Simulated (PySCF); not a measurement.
# Si, Si⁺: excitation energies in aug-cc-pVTZ-DK, part 4 of 4

Each state of silicon is computed at each level; their differences give the excitation energy. How far do the methods differ?

PySCF 2.14.0; aug-cc-pVTZ-DK, scalar relativity by spin-free X2C-1e. The scripts are equivalent inputs of a driver's runs. Earlier steps stand in the parts before.

## (8) Si⁺ [Ne] 3s1 3p2, method by method

**UHF**

File input.py:

```python
from pyscf import gto, scf, dft, mp, cc
import basis_set_exchange as bse
mol = gto.M(atom="Si 0 0 0", charge=1, spin=3, symmetry="D2h",
            basis=gto.basis.parse(bse.get_basis("aug-cc-pVTZ-DK", elements=["Si"], fmt="nwchem")),
            nucmod="G")
mf = scf.UHF(mol).sfx2c1e()
mf.irrep_nelec = {'Ag': (3, 2), 'B1u': (2, 1), 'B2u': (2, 1), 'B3u': (1, 1)}
mf.kernel()
```

Log:

```text
damping factor = 0
level_shift factor = 0
DIIS = <class 'pyscf.scf.diis.CDIIS'>
diis_start_cycle = 1
diis_space = 10
diis_damp = 0
SCF conv_tol = 1e-09
SCF conv_tol_grad = None
number electrons alpha = 8  beta = 5
cycle= 1 E= -289.033559964212  delta_E= -0.0021  |g|= 0.0138  |ddm|= 0.0524
cycle= 2 E= -289.033771268033  delta_E= -0.000211  |g|= 0.00446  |ddm|= 0.0174
cycle= 3 E= -289.033795883136  delta_E= -2.46e-05  |g|= 0.000145  |ddm|= 0.0092
cycle= 4 E= -289.033795906156  delta_E= -2.3e-08  |g|= 1.17e-05  |ddm|= 0.000817
cycle= 5 E= -289.033795906283  delta_E= -1.27e-10  |g|= 1.88e-06  |ddm|= 6.51e-05
converged SCF energy = -289.033795906283  <S^2> = 3.7500602  2S+1 = 4.0000301
```

It used 0.67 s of CPU time after the integrals (shared host).

The occupied shells:

| shell | electrons | mean orbital energy (eV) | spread (eV) | rms radius (bohr) |
| --- | --- | --- | --- | --- |
| 1s α | 1 | -1888.0 | 0 | 0.129 |
| 1s β | 1 | -1887.2 | 0 | 0.129 |
| 2s α | 1 | -179.27 | 0 | 0.613 |
| 2s β | 1 | -178.04 | 0 | 0.613 |
| 2p α | 3 | -126.96 | 0.380 | 0.598 |
| 2p β | 3 | -125.87 | 0.516 | 0.598 |
| 3s α | 1 | -27.241 | 0 | 2.20 |
| 3p α | 2 | -17.586 | 0 | 2.57 |

⟨S²⟩ = 3.750, ⟨L²⟩ = 2.02.

Spin-orbit constants on these orbitals (cm⁻¹; bare nucleus, screened nucleus, mean field): 3p 231.2, 198.2, 180.2. To first order in LS coupling the lowest level has J = 1/2 and lies 0.0186 eV below the centre of the term.

**LDA**

input.py differs from the last one in:

```diff
@@ -5,3 +5,3 @@
             nucmod="G")
-mf = scf.UHF(mol).sfx2c1e()
+mf = dft.UKS(mol, xc="LDA,VWN").sfx2c1e()
 mf.irrep_nelec = {'Ag': (3, 2), 'B1u': (2, 1), 'B2u': (2, 1), 'B3u': (1, 1)}
```

Log:

```text
damping factor = 0
level_shift factor = 0
DIIS = <class 'pyscf.scf.diis.CDIIS'>
diis_start_cycle = 1
diis_space = 10
diis_damp = 0
SCF conv_tol = 1e-09
SCF conv_tol_grad = None
number electrons alpha = 8  beta = 5
XC functionals = LDA,VWN
    P. A. M. Dirac.,  Math. Proc. Cambridge Philos. Soc. 26, 376 (1930)
    F. Bloch.,  Z. Phys. 57, 545 (1929)
    S. H. Vosko, L. Wilk, and M. Nusair.,  Can. J. Phys. 58, 1200 (1980)
cycle= 1 E= -288.30900362736  delta_E= -0.00711  |g|= 0.0491  |ddm|= 0.356
cycle= 2 E= -288.30925725493  delta_E= -0.000254  |g|= 0.0222  |ddm|= 0.0604
cycle= 3 E= -288.309328135781  delta_E= -7.09e-05  |g|= 0.000655  |ddm|= 0.0179
cycle= 4 E= -288.309328324571  delta_E= -1.89e-07  |g|= 8.91e-06  |ddm|= 0.00221
cycle= 5 E= -288.309328324603  delta_E= -3.18e-11  |g|= 2.8e-07  |ddm|= 4.03e-05
converged SCF energy = -288.309328324603  <S^2> = 3.7500392  2S+1 = 4.0000196
```

CPU time 0.37 s on a shared host, the integrals not counted.

**PBE**

input.py differs from the last one in:

```diff
@@ -5,3 +5,3 @@
             nucmod="G")
-mf = dft.UKS(mol, xc="LDA,VWN").sfx2c1e()
+mf = dft.UKS(mol, xc="PBE").sfx2c1e()
 mf.irrep_nelec = {'Ag': (3, 2), 'B1u': (2, 1), 'B2u': (2, 1), 'B3u': (1, 1)}
```

Log:

```text
damping factor = 0
level_shift factor = 0
DIIS = <class 'pyscf.scf.diis.CDIIS'>
diis_start_cycle = 1
diis_space = 10
diis_damp = 0
SCF conv_tol = 1e-09
SCF conv_tol_grad = None
number electrons alpha = 8  beta = 5
XC functionals = PBE
    J. P. Perdew, K. Burke, and M. Ernzerhof.,  Phys. Rev. Lett. 77, 3865 (1996)
    J. P. Perdew, K. Burke, and M. Ernzerhof.,  Phys. Rev. Lett. 78, 1396 (1997)
    J. P. Perdew, K. Burke, and M. Ernzerhof.,  Phys. Rev. Lett. 77, 3865 (1996)
    J. P. Perdew, K. Burke, and M. Ernzerhof.,  Phys. Rev. Lett. 78, 1396 (1997)
cycle= 1 E= -289.34147172992  delta_E= -0.00379  |g|= 0.0338  |ddm|= 0.203
cycle= 2 E= -289.341596165574  delta_E= -0.000124  |g|= 0.0151  |ddm|= 0.0463
cycle= 3 E= -289.341628546533  delta_E= -3.24e-05  |g|= 0.00036  |ddm|= 0.0119
cycle= 4 E= -289.341628608443  delta_E= -6.19e-08  |g|= 3.29e-05  |ddm|= 0.00155
cycle= 5 E= -289.341628608979  delta_E= -5.36e-10  |g|= 1.96e-07  |ddm|= 0.000166
converged SCF energy = -289.341628608979  <S^2> = 3.7500138  2S+1 = 4.0000069
```

It used 0.73 s of CPU time after the integrals (shared host).

**PBE0**

input.py differs from the last one in:

```diff
@@ -5,3 +5,3 @@
             nucmod="G")
-mf = dft.UKS(mol, xc="PBE").sfx2c1e()
+mf = dft.UKS(mol, xc="PBE0").sfx2c1e()
 mf.irrep_nelec = {'Ag': (3, 2), 'B1u': (2, 1), 'B2u': (2, 1), 'B3u': (1, 1)}
```

Log:

```text
damping factor = 0
level_shift factor = 0
DIIS = <class 'pyscf.scf.diis.CDIIS'>
diis_start_cycle = 1
diis_space = 10
diis_damp = 0
SCF conv_tol = 1e-09
SCF conv_tol_grad = None
number electrons alpha = 8  beta = 5
XC functionals = PBE0
    C. Adamo and V. Barone.,  J. Chem. Phys. 110, 6158 (1999)
    M. Ernzerhof and G. E. Scuseria.,  J. Chem. Phys. 110, 5029 (1999)
cycle= 1 E= -289.371921384471  delta_E= -0.00236  |g|= 0.0185  |ddm|= 0.143
cycle= 2 E= -289.371972311106  delta_E= -5.09e-05  |g|= 0.00676  |ddm|= 0.024
cycle= 3 E= -289.371979030387  delta_E= -6.72e-06  |g|= 0.000208  |ddm|= 0.00546
cycle= 4 E= -289.371979066276  delta_E= -3.59e-08  |g|= 1.34e-05  |ddm|= 0.000612
cycle= 5 E= -289.37197906641  delta_E= -1.34e-10  |g|= 8.04e-07  |ddm|= 2.75e-05
converged SCF energy = -289.37197906641  <S^2> = 3.7500129  2S+1 = 4.0000065
```

It used 0.68 s of CPU time after the integrals (shared host).

**r2SCAN**

input.py differs from the last one in:

```diff
@@ -5,3 +5,3 @@
             nucmod="G")
-mf = dft.UKS(mol, xc="PBE0").sfx2c1e()
+mf = dft.UKS(mol, xc="R2SCAN").sfx2c1e()
 mf.irrep_nelec = {'Ag': (3, 2), 'B1u': (2, 1), 'B2u': (2, 1), 'B3u': (1, 1)}
```

Log:

```text
damping factor = 0
level_shift factor = 0
DIIS = <class 'pyscf.scf.diis.CDIIS'>
diis_start_cycle = 1
diis_space = 10
diis_damp = 0
SCF conv_tol = 1e-09
SCF conv_tol_grad = None
number electrons alpha = 8  beta = 5
XC functionals = R2SCAN
    J. W. Furness, A. D. Kaplan, J. Ning, J. P. Perdew, and J. Sun.,  J. Phys. Chem. Lett. 11, 8208-8215 (2020)
    J. W. Furness, A. D. Kaplan, J. Ning, J. P. Perdew, and J. Sun.,  J. Phys. Chem. Lett. 11, 9248-9248 (2020)
    J. W. Furness, A. D. Kaplan, J. Ning, J. P. Perdew, and J. Sun.,  J. Phys. Chem. Lett. 11, 8208-8215 (2020)
    J. W. Furness, A. D. Kaplan, J. Ning, J. P. Perdew, and J. Sun.,  J. Phys. Chem. Lett. 11, 9248-9248 (2020)
cycle= 1 E= -289.474532238133  delta_E= -0.00225  |g|= 0.0125  |ddm|= 0.13
cycle= 2 E= -289.474554192309  delta_E= -2.2e-05  |g|= 0.00468  |ddm|= 0.0232
cycle= 3 E= -289.474557371526  delta_E= -3.18e-06  |g|= 0.000172  |ddm|= 0.00395
cycle= 4 E= -289.474557382193  delta_E= -1.07e-08  |g|= 2.05e-05  |ddm|= 0.000438
cycle= 5 E= -289.474557382309  delta_E= -1.15e-10  |g|= 2.87e-07  |ddm|= 5.91e-05
converged SCF energy = -289.474557382309  <S^2> = 3.7500598  2S+1 = 4.0000299
```

It used 1.3 s of CPU time after the integrals (shared host).

**wB97M-V**

input.py differs from the last one in:

```diff
@@ -5,3 +5,3 @@
             nucmod="G")
-mf = dft.UKS(mol, xc="R2SCAN").sfx2c1e()
+mf = dft.UKS(mol, xc="WB97M_V").sfx2c1e()
 mf.irrep_nelec = {'Ag': (3, 2), 'B1u': (2, 1), 'B2u': (2, 1), 'B3u': (1, 1)}
```

Log:

```text
damping factor = 0
level_shift factor = 0
DIIS = <class 'pyscf.scf.diis.CDIIS'>
diis_start_cycle = 1
diis_space = 10
diis_damp = 0
SCF conv_tol = 1e-09
SCF conv_tol_grad = None
number electrons alpha = 8  beta = 5
XC functionals = WB97M_V
    N. Mardirossian and M. Head-Gordon.,  J. Chem. Phys. 144, 214110 (2016)
NLC functional = WB97M_V
cycle= 1 E= -289.460778177825  delta_E= -0.00369  |g|= 0.0176  |ddm|= 0.308
cycle= 2 E= -289.460854450657  delta_E= -7.63e-05  |g|= 0.00538  |ddm|= 0.036
cycle= 3 E= -289.460860207426  delta_E= -5.76e-06  |g|= 0.000564  |ddm|= 0.00672
cycle= 4 E= -289.460860586083  delta_E= -3.79e-07  |g|= 6.47e-05  |ddm|= 0.00286
cycle= 5 E= -289.46086059314  delta_E= -7.06e-09  |g|= 4.56e-06  |ddm|= 0.000385
cycle= 6 E= -289.46086059316  delta_E= -2.08e-11  |g|= 4.3e-07  |ddm|= 7.96e-06
converged SCF energy = -289.46086059316  <S^2> = 3.750009  2S+1 = 4.0000045
```

CPU time 1.8 s on a shared host, the integrals not counted.

**B97-3**

input.py differs from the last one in:

```diff
@@ -5,3 +5,3 @@
             nucmod="G")
-mf = dft.UKS(mol, xc="WB97M_V").sfx2c1e()
+mf = dft.UKS(mol, xc="HYB_GGA_XC_B97_3").sfx2c1e()
 mf.irrep_nelec = {'Ag': (3, 2), 'B1u': (2, 1), 'B2u': (2, 1), 'B3u': (1, 1)}
```

Log:

```text
damping factor = 0
level_shift factor = 0
DIIS = <class 'pyscf.scf.diis.CDIIS'>
diis_start_cycle = 1
diis_space = 10
diis_damp = 0
SCF conv_tol = 1e-09
SCF conv_tol_grad = None
number electrons alpha = 8  beta = 5
XC functionals = HYB_GGA_XC_B97_3
    T. W. Keal and D. J. Tozer.,  J. Chem. Phys. 123, 121103 (2005)
cycle= 1 E= -289.450740033889  delta_E= -0.00204  |g|= 0.0171  |ddm|= 0.148
cycle= 2 E= -289.450784619724  delta_E= -4.46e-05  |g|= 0.00591  |ddm|= 0.0185
cycle= 3 E= -289.450789897958  delta_E= -5.28e-06  |g|= 0.0003  |ddm|= 0.00473
cycle= 4 E= -289.450789956518  delta_E= -5.86e-08  |g|= 1.31e-05  |ddm|= 0.000625
cycle= 5 E= -289.450789956709  delta_E= -1.91e-10  |g|= 1.18e-06  |ddm|= 4.58e-05
converged SCF energy = -289.450789956709  <S^2> = 3.7500483  2S+1 = 4.0000241
```

CPU time 0.67 s on a shared host, the integrals not counted.

**wB97X**

input.py differs from the last one in:

```diff
@@ -5,3 +5,3 @@
             nucmod="G")
-mf = dft.UKS(mol, xc="HYB_GGA_XC_B97_3").sfx2c1e()
+mf = dft.UKS(mol, xc="WB97X").sfx2c1e()
 mf.irrep_nelec = {'Ag': (3, 2), 'B1u': (2, 1), 'B2u': (2, 1), 'B3u': (1, 1)}
```

Log:

```text
damping factor = 0
level_shift factor = 0
DIIS = <class 'pyscf.scf.diis.CDIIS'>
diis_start_cycle = 1
diis_space = 10
diis_damp = 0
SCF conv_tol = 1e-09
SCF conv_tol_grad = None
number electrons alpha = 8  beta = 5
XC functionals = WB97X
    J.-D. Chai and M. Head-Gordon.,  J. Chem. Phys. 128, 084106 (2008)
cycle= 1 E= -289.483609457931  delta_E= -0.00205  |g|= 0.014  |ddm|= 0.149
cycle= 2 E= -289.483700452496  delta_E= -9.1e-05  |g|= 0.00446  |ddm|= 0.0246
cycle= 3 E= -289.483707908466  delta_E= -7.46e-06  |g|= 0.000987  |ddm|= 0.00497
cycle= 4 E= -289.483709133217  delta_E= -1.22e-06  |g|= 7.95e-05  |ddm|= 0.00251
cycle= 5 E= -289.483709140896  delta_E= -7.68e-09  |g|= 5.99e-06  |ddm|= 0.000249
cycle= 6 E= -289.483709140942  delta_E= -4.62e-11  |g|= 6.03e-07  |ddm|= 6.47e-05
converged SCF energy = -289.483709140942  <S^2> = 3.7500904  2S+1 = 4.0000452
```

It used 0.81 s of CPU time after the integrals (shared host).

**LC-wPBE**

input.py differs from the last one in:

```diff
@@ -5,3 +5,3 @@
             nucmod="G")
-mf = dft.UKS(mol, xc="WB97X").sfx2c1e()
+mf = dft.UKS(mol, xc="LC_WPBE").sfx2c1e()
 mf.irrep_nelec = {'Ag': (3, 2), 'B1u': (2, 1), 'B2u': (2, 1), 'B3u': (1, 1)}
```

Log:

```text
damping factor = 0
level_shift factor = 0
DIIS = <class 'pyscf.scf.diis.CDIIS'>
diis_start_cycle = 1
diis_space = 10
diis_damp = 0
SCF conv_tol = 1e-09
SCF conv_tol_grad = None
number electrons alpha = 8  beta = 5
XC functionals = LC_WPBE
    O. A. Vydrov and G. E. Scuseria.,  J. Chem. Phys. 125, 234109 (2006)
cycle= 1 E= -289.396410779123  delta_E= -0.00458  |g|= 0.029  |ddm|= 0.201
cycle= 2 E= -289.396607127216  delta_E= -0.000196  |g|= 0.0101  |ddm|= 0.0423
cycle= 3 E= -289.39662569482  delta_E= -1.86e-05  |g|= 0.00113  |ddm|= 0.00876
cycle= 4 E= -289.396627337949  delta_E= -1.64e-06  |g|= 0.00015  |ddm|= 0.00344
cycle= 5 E= -289.396627366686  delta_E= -2.87e-08  |g|= 7.1e-06  |ddm|= 0.000368
cycle= 6 E= -289.396627366743  delta_E= -5.68e-11  |g|= 9.28e-07  |ddm|= 5.73e-05
converged SCF energy = -289.396627366743  <S^2> = 3.7500121  2S+1 = 4.000006
```

CPU time 1 s on a shared host, the integrals not counted.

## (9) Si⁺ [Ne] 3s1 3p2, continued

**MP2 (valence)**

Edit input.py of step 8 so:

```diff
@@ -5,4 +5,5 @@
             nucmod="G")
-mf = dft.UKS(mol, xc="LC_WPBE").sfx2c1e()
+mf = scf.UHF(mol).sfx2c1e()
 mf.irrep_nelec = {'Ag': (3, 2), 'B1u': (2, 1), 'B2u': (2, 1), 'B3u': (1, 1)}
 mf.kernel()
+mp.UMP2(mf, frozen=5).kernel()
```

No log was kept for this step.

It used 0.01 s of CPU time after the integrals (shared host).

With 3 electrons correlated, the MP2 correlation energy is -0.00997 hartree (-0.00997 same spin, 0.00000 opposite spin); the SCS form gives -0.00332. Largest pairs of shells: 3p-3p -0.0061, 3s-3p -0.0038, 3s-3s 0.0000.

## (10) Orbital energies side by side

Highest occupied Hartree-Fock shell of each state: Si [Ne] 3s2 3p1 3d1 3d α at -0.885 eV; Si [Ne] 3s1 3p2 4s1 4s α at -2.962 eV; Si [Ne] 3s1 3p3 3p α at -9.472 eV; Si⁺ [Ne] 3s1 3p2 3p α at -17.586 eV.

## (11) Differences of total energies

Excitation energy: Si [Ne] 3s2 3p2 (3P) → Si [Ne] 3s2 3p1 3d1 (high-spin determinant).

| method | value (eV) |
| --- | --- |
| UHF | 6.773 |
| LDA | 6.351 |
| PBE | 6.267 |
| PBE0 | 6.484 |
| r2SCAN | 6.623 |
| wB97M-V | 6.573 |
| B97-3 | 6.450 |
| wB97X | 6.906 |
| LC-wPBE | 6.993 |
| MP2 (valence) | 6.819 |
| SCS-MP2 (valence) | 6.788 |

The determinant of Si mixes LS terms, which raises its energy at the Hartree-Fock and MP2 levels.

Excitation energy: Si [Ne] 3s2 3p2 (3P) → Si [Ne] 3s1 3p2 4s1 (5P).

| method | value (eV) |
| --- | --- |
| UHF | 8.641 |
| LDA | 10.180 |
| PBE | 10.109 |
| PBE0 | 10.043 |
| r2SCAN | 9.817 |
| wB97M-V | 10.290 |
| B97-3 | 10.356 |
| wB97X | 10.355 |
| LC-wPBE | 10.150 |
| MP2 (valence) | 9.746 |
| SCS-MP2 (valence) | 10.110 |

Excitation energy: Si [Ne] 3s2 3p2 (3P) → Si [Ne] 3s1 3p3 (5S).

| method | value (eV) |
| --- | --- |
| UHF | 2.670 |
| LDA | 4.349 |
| PBE | 4.266 |
| PBE0 | 4.092 |
| r2SCAN | 3.674 |
| wB97M-V | 4.563 |
| B97-3 | 4.462 |
| wB97X | 4.254 |
| LC-wPBE | 3.939 |
| MP2 (valence) | 3.621 |
| SCS-MP2 (valence) | 4.088 |

A first-order spin-orbit estimate (lowest level to lowest level, LS coupling) adds 0.016 eV.

## (12) The energy differences, continued

Excitation energy: Si⁺ [Ne] 3s2 3p1 (2P) → Si⁺ [Ne] 3s1 3p2 (4P).

| method | value (eV) | error (eV) |
| --- | --- | --- |
| UHF | 3.946 | -1.361 |
| LDA | 5.410 | +0.102 |
| PBE | 5.297 | -0.011 |
| PBE0 | 5.136 | -0.172 |
| r2SCAN | 4.719 | -0.588 |
| wB97M-V | 5.684 | +0.376 |
| B97-3 | 5.510 | +0.202 |
| wB97X | 5.278 | -0.030 |
| LC-wPBE | 4.972 | -0.336 |
| MP2 (valence) | 4.804 | -0.503 |
| SCS-MP2 (valence) | 5.147 | -0.161 |

Reference: 5.308 eV (measured; NIST levels, between the centres of gravity of the two terms). Errors of the correlated levels include the incompleteness of this basis.

The differences also use runs on Si [Ne] 3s2 3p2 (3P), Si⁺ [Ne] 3s2 3p1 (2P), which are not shown here.

## (13) Summary of results

The summary covers parts 1 to 4.

```
                                quantity                                               value
excitation energy, Si → [Ne] 3s2 3p1 3d1                   UHF 6.773, MP2 (valence) 6.819 eV
excitation energy, Si → [Ne] 3s1 3p2 4s1                   UHF 8.641, MP2 (valence) 9.746 eV
    excitation energy, Si → [Ne] 3s1 3p3                   UHF 2.670, MP2 (valence) 3.621 eV
   excitation energy, Si⁺ → [Ne] 3s1 3p2  UHF 3.946, MP2 (valence) 4.804 eV; reference 5.308
```

Each level's miss (mean over 1 difference):

| method | mean absolute miss against the measured value (with the measured fine structure taken into account where it is known) (eV) |
| --- | --- |
| UHF | 1.361 |
| LDA | 0.102 |
| PBE | 0.011 |
| PBE0 | 0.172 |
| r2SCAN | 0.588 |
| wB97M-V | 0.376 |
| B97-3 | 0.202 |
| wB97X | 0.030 |
| LC-wPBE | 0.336 |
| MP2 (valence) | 0.503 |
| SCS-MP2 (valence) | 0.161 |

In words: PBE lands nearest to the measured value (off by 0.01 eV), level with wB97X; UHF misses by most (1.36 eV). PBE is off by -0.01 eV. All values hold for this basis alone; no basis-set limit was taken.
